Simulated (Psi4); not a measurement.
# GeNH4Cl (SMILES [NH2][GeH2][Cl]) at CCSD/cc-pVDZ

Aim: the energy change on altering one bond length of GeNH4Cl at CCSD/cc-pVDZ, from 2 runs. 

Program for the calculation: Psi4 1.11.

3 further runs of the same task are left out: 3 set aside as unsound or not needed. Runs told in other sessions of the task aren't counted.

### 1 The molecule

GeNH4Cl: 7 atoms, total charge 0, spin state singlet. As SMILES, `[NH2][GeH2][Cl]`. The coordinates come from a PBE0-D4/def2-TZVP relaxation. This is one conformer, not always the lowest.

Bond lengths: N1–Ge2 1.818 Å, Ge2–Cl3 2.176 Å, N1–H4 1.010 Å, N1–H5 1.010 Å, Ge2–H6 1.530 Å, Ge2–H7 1.530 Å. Angles: N1–Ge2–Cl3 112.8°, N1–Ge2–H6 108.7°, N1–Ge2–H7 108.7°, Cl3–Ge2–H6 105.8°, Cl3–Ge2–H7 105.8°, Ge2–N1–H4 115.0°, Ge2–N1–H5 115.0°, H6–Ge2–H7 115.1°, H4–N1–H5 109.1°.

### 2 A single-point energy at CCSD/cc-pVDZ

Contents of job.dat:

```
memory 2.2 GB

molecule {
  0 1
  N
  Ge 1 R2
  Cl 2 R3 1 A3
  H 1 R4 2 A4 3 D4
  H 1 R5 4 A5 2 D5
  H 2 R6 1 A6 5 D6
  H 2 R7 6 A7 1 D7

  R2 = 1.817825
  R3 = 2.17566
  A3 = 112.79902
  R4 = 1.01041
  A4 = 114.97642
  D4 = 63.95289
  R5 = 1.010337
  A5 = 109.06445
  D5 = 130.83004
  R6 = 1.529861
  A6 = 108.67206
  D6 = 179.00947
  R7 = 1.529784
  A7 = 115.10104
  D7 = 122.11281
  symmetry c1
}

set {
  reference       rhf
  puream          true
  e_convergence   1e-09
  d_convergence   1e-08
  scf_type        pk
  num_frozen_docc 15
}

energy("ccsd/cc-pVDZ")
print_variables()
```

Run with:

```sh
$ psi4 -n 1 job.dat job.out
```

job.out, cut to the lines that bear on the results:

```text
[...]
  Running in c1 symmetry.
[...]
  Nuclear repulsion =  274.823488918745738
[...]
  Multiplicity = 1
[...]
  Nalpha       = 30
  Nbeta        = 30
[...]
    Number of basis functions: 79
[...]
   @RHF iter   1: -2591.12254824333058   -3.91354e+00   1.35872e-02 ADIIS/DIIS
[...]
   @RHF iter  12: -2591.67494758282101    3.63798e-12   2.66562e-09 DIIS
[...]
    Orbital Energies [Eh]
    ---------------------
    Doubly Occupied:
       1A   -405.329035     2A   -104.805436     3A    -52.229738
       4A    -46.319311     5A    -46.318339     6A    -46.318331
       7A    -15.562039     8A    -10.533300     9A     -8.000310
      10A     -7.997868    11A     -7.997834    12A     -7.250679
      13A     -5.227426    14A     -5.224910    15A     -5.224312
      16A     -1.697113    17A     -1.695902    18A     -1.692349
      19A     -1.688956    20A     -1.688859    21A     -1.143394
      22A     -1.067685    23A     -0.731752    24A     -0.662410
      25A     -0.549785    26A     -0.511759    27A     -0.509508
      28A     -0.450104    29A     -0.435081    30A     -0.416412
[...]
  @RHF Final Energy: -2591.67494758282101
   => Energetics <=
    Nuclear Repulsion Energy =            274.8234889187457384
    One-Electron Energy =               -4154.4369994988010149
    Two-Electron Energy =                1287.9385629972343850
    Total Energy =                      -2591.6749475828210052
[...]
 Multipole Moments:
 ------------------------------------------------------------------------------------
     Multipole            Electronic (a.u.)      Nuclear  (a.u.)        Total (a.u.)
 ------------------------------------------------------------------------------------
 L = 1.  Multiply by 2.5417464519 to convert [e a0] to [Debye]
 Dipole X            :          0.0002466           -0.0001426            0.0001040
 Dipole Y            :          1.7423674           -1.2716130            0.4707543
 Dipole Z            :          3.4465632           -4.0310629           -0.5844997
 Magnitude           :                                                    0.7504996
[...]
      * MP2 total energy                      = -2592.100005443949158
[...]
      * CCSD total energy                     = -2592.137346988436548
[...]
```

Wall time 23 s (1 thread of Intel Xeon 6975P-C (Granite Rapids), shared host); peak memory 0.46 GiB.

### 3 The distorted shape, same level

Contents of job.json:

```json
{
  "schema_name": "qcschema_input",
  "schema_version": 1,
  "molecule": {
    "schema_name": "qcschema_molecule",
    "schema_version": 2,
    "symbols": ["N", "Ge", "Cl", "H", "H", "H", "H"],
    "geometry": [-2.72700897, 0.91934987, -0.60619957, -0.13279294, -0.04856785, 1.42695676, -0.48314817, -3.93743524, 2.71442717, -4.44288029, 0.94070378, 0.23113807, -2.85173089, -0.02702497, -2.25970993, -0.1717213, 1.57962018, 3.81557058, 3.55306306, 0.11584021, -0.85151059],
    "molecular_charge": 0,
    "molecular_multiplicity": 1,
    "fix_symmetry": "c1",
    "fix_com": true,
    "fix_orientation": true
  },
  "driver": "energy",
  "model": {
    "method": "ccsd",
    "basis": "cc-pVDZ"
  },
  "keywords": {
    "puream": true,
    "e_convergence": 1e-09,
    "d_convergence": 1e-08,
    "scf_type": "pk",
    "num_frozen_docc": 15
  }
}
```

Run with:

```sh
$ psi4 --qcschema job.json -n 1 --memory 2200MB
```

stdout, cut to the lines that bear on the results:

```text
[...]
  Running in c1 symmetry.
[...]
  Nuclear repulsion =  270.292811409653211
[...]
  Multiplicity = 1
[...]
  Nalpha       = 30
  Nbeta        = 30
[...]
    Number of basis functions: 79
[...]
   @RHF iter   1: -2590.90831769439728   -4.02684e+00   1.38437e-02 ADIIS/DIIS
[...]
   @RHF iter  12: -2591.59009596304941   -2.27374e-12   3.84581e-09 DIIS
[...]
    Orbital Energies [Eh]
    ---------------------
    Doubly Occupied:
       1A   -405.366256     2A   -104.820717     3A    -52.264483
       4A    -46.354325     5A    -46.353617     6A    -46.352947
       7A    -15.576068     8A    -10.548212     9A     -8.015219
      10A     -8.012655    11A     -8.012628    12A     -7.282002
      13A     -5.258092    14A     -5.256211    15A     -5.255274
      16A     -1.727179    17A     -1.725480    18A     -1.722838
      19A     -1.720502    20A     -1.719412    21A     -1.155741
      22A     -1.080080    23A     -0.721423    24A     -0.671746
      25A     -0.559316    26A     -0.522941    27A     -0.478729
      28A     -0.457640    29A     -0.428635    30A     -0.381237
[...]
  @RHF Final Energy: -2591.59009596304941
   => Energetics <=
    Nuclear Repulsion Energy =            270.2928114096532113
    One-Electron Energy =               -4144.1626060020507794
    Two-Electron Energy =                1282.2796986293478767
    Total Energy =                      -2591.5900959630498619
[...]
 Multipole Moments:
 ------------------------------------------------------------------------------------
     Multipole            Electronic (a.u.)      Nuclear  (a.u.)        Total (a.u.)
 ------------------------------------------------------------------------------------
 L = 1.  Multiply by 2.5417464519 to convert [e a0] to [Debye]
 Dipole X            :         34.7093992          -35.4652252           -0.7558260
 Dipole Y            :         59.9479711          -59.4459820            0.5019891
 Dipole Z            :        -88.5875620           88.4999694           -0.0875926
 Magnitude           :                                                    0.9115582
[...]
      * MP2 total energy                      = -2592.020475619945955
[...]
      * CCSD total energy                     = -2592.063420342537938
[...]
```

The result, in JSON:

```text
{
 "driver": "energy",
 "model": {
  "method": "ccsd",
  "basis": "cc-pVDZ"
 },
 "success": true,
 "return_result": -2592.063420342538,
 "properties": {
  "calcinfo_nbasis": 79,
  "calcinfo_nmo": 79,
  "calcinfo_nalpha": 30,
  "calcinfo_nbeta": 30,
  "calcinfo_natom": 7,
  "nuclear_repulsion_energy": 270.2928114096532,
  "return_energy": -2592.063420342538,
  "scf_one_electron_energy": -4144.162606002051,
  "scf_two_electron_energy": 1282.2796986293479,
  "scf_dipole_moment": [-0.7558259560662037, 0.5019890980448736, -0.08759260784903233],
  "scf_total_energy": -2591.5900959630494,
  "scf_iterations": 12,
  "mp2_same_spin_correlation_energy": -0.1053819509416693,
  "mp2_opposite_spin_correlation_energy": -0.32499770596159683,
  "mp2_singles_energy": -2.98037276299942e-28,
  "mp2_doubles_energy": -0.43037965690326613,
  "mp2_correlation_energy": -0.43037965690326613,
  "mp2_total_energy": -2592.020475619946,
  "ccsd_same_spin_correlation_energy": -0.09825509465572702,
  "ccsd_opposite_spin_correlation_energy": -0.3750692848395527,
  "ccsd_singles_energy": 0.0,
  "ccsd_doubles_energy": -0.4733243794952797,
  "ccsd_correlation_energy": -0.47332437949528006,
  "ccsd_total_energy": -2592.063420342538,
  "ccsd_iterations": 17
 }
}
```

Run time: 26 s. Hardware: 1 thread of Intel Xeon 6975P-C (Granite Rapids), shared host; peak memory 0.46 GiB.

### 4 Results

Level: CCSD/cc-pVDZ, 15 core orbitals frozen.

```
                                                          quantity           value
                                         first shape: total energy  -2592.13735 Eh
                  first shape: HOMO energy (Hartree–Fock orbitals)       -11.33 eV
                  first shape: LUMO energy (Hartree–Fock orbitals)         4.08 eV
                first shape: HOMO–LUMO gap (Hartree–Fock orbitals)        15.41 eV
         first shape: correlation energy (15 core orbitals frozen)      -462.4 mEh
                                        first shape: T1 diagnostic           0.009
                                     distorted shape: total energy  -2592.06342 Eh
              distorted shape: HOMO energy (Hartree–Fock orbitals)       -10.37 eV
              distorted shape: LUMO energy (Hartree–Fock orbitals)         1.44 eV
            distorted shape: HOMO–LUMO gap (Hartree–Fock orbitals)        11.81 eV
     distorted shape: correlation energy (15 core orbitals frozen)      -473.3 mEh
                                    distorted shape: T1 diagnostic           0.011
energy change with the Ge2–H7 bond stretched from 1.530 to 2.295 Å        2.012 eV
```

What this shows: With the Ge2–H7 bond stretched from 1.530 to 2.295 Å the energy rises by 2.01 eV (46 kcal/mol). The first shape isn't relaxed at this level, so the change isn't measured from a minimum.
